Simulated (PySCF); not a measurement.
# C2H8GeSi2: the cost of one run

Computed with PySCF 2.14.0, with density-fitted response routines of our own, on a single molecule in the gas phase. Atoms are numbered from 0 throughout.

## Step 1: Starting geometry

13 atoms, charge 0, multiplicity 1; geometry from: GFN2-xTB, normal-mode sample at 600 K. It lies 0.62 eV above the xTB minimum.

Bonds of the start (Å): C0–C1 1.17, C1–Si2 1.89, Si2–Si3 2.41, Si2–Ge4 2.49, C0–H5 1.06, Si2–H6 1.55, Si3–H7 1.40, Si3–H8 1.53, Si3–H9 1.42, Ge4–H10 1.48, Ge4–H11 1.52, Ge4–H12 1.56.

## Step 2: Shielding tensors: PBE0/pcSseg-1

Job settings and geometry (Å):

```
{"job": {"kind": "nmr", "xc": "PBE0", "basis": "pcSseg-1"}, "charge": 0, "multiplicity": 1}
C     -0.985165     2.789945    -0.454833
C     -0.583937     1.692724    -0.572376
Si     0.130848    -0.030899    -0.844089
Si     2.287124    -0.247439     0.212548
Ge    -1.624430    -1.403155     0.271917
H     -1.210549     3.814676    -0.612073
H      0.082429    -0.551063    -2.302267
H      2.347665    -0.105851     1.601086
H      3.294741     0.631533    -0.523174
H      2.786819    -1.521796    -0.177902
H     -1.120605    -2.764308     0.553585
H     -3.023739    -1.399588    -0.332567
H     -1.734757    -0.853914     1.727676
```

Method: GIAO PBE0/pcSseg-1 NMR shielding, non-relativistic, gas phase.

Run with:

```bash
$ OMP_NUM_THREADS=1 python probes_run.py task.json out
```

One launch serves the whole session: the jobs run in the order shown.

**Question.** How long does this first job take on 1 thread of Arm Neoverse V2, shared host?

About 27 s.
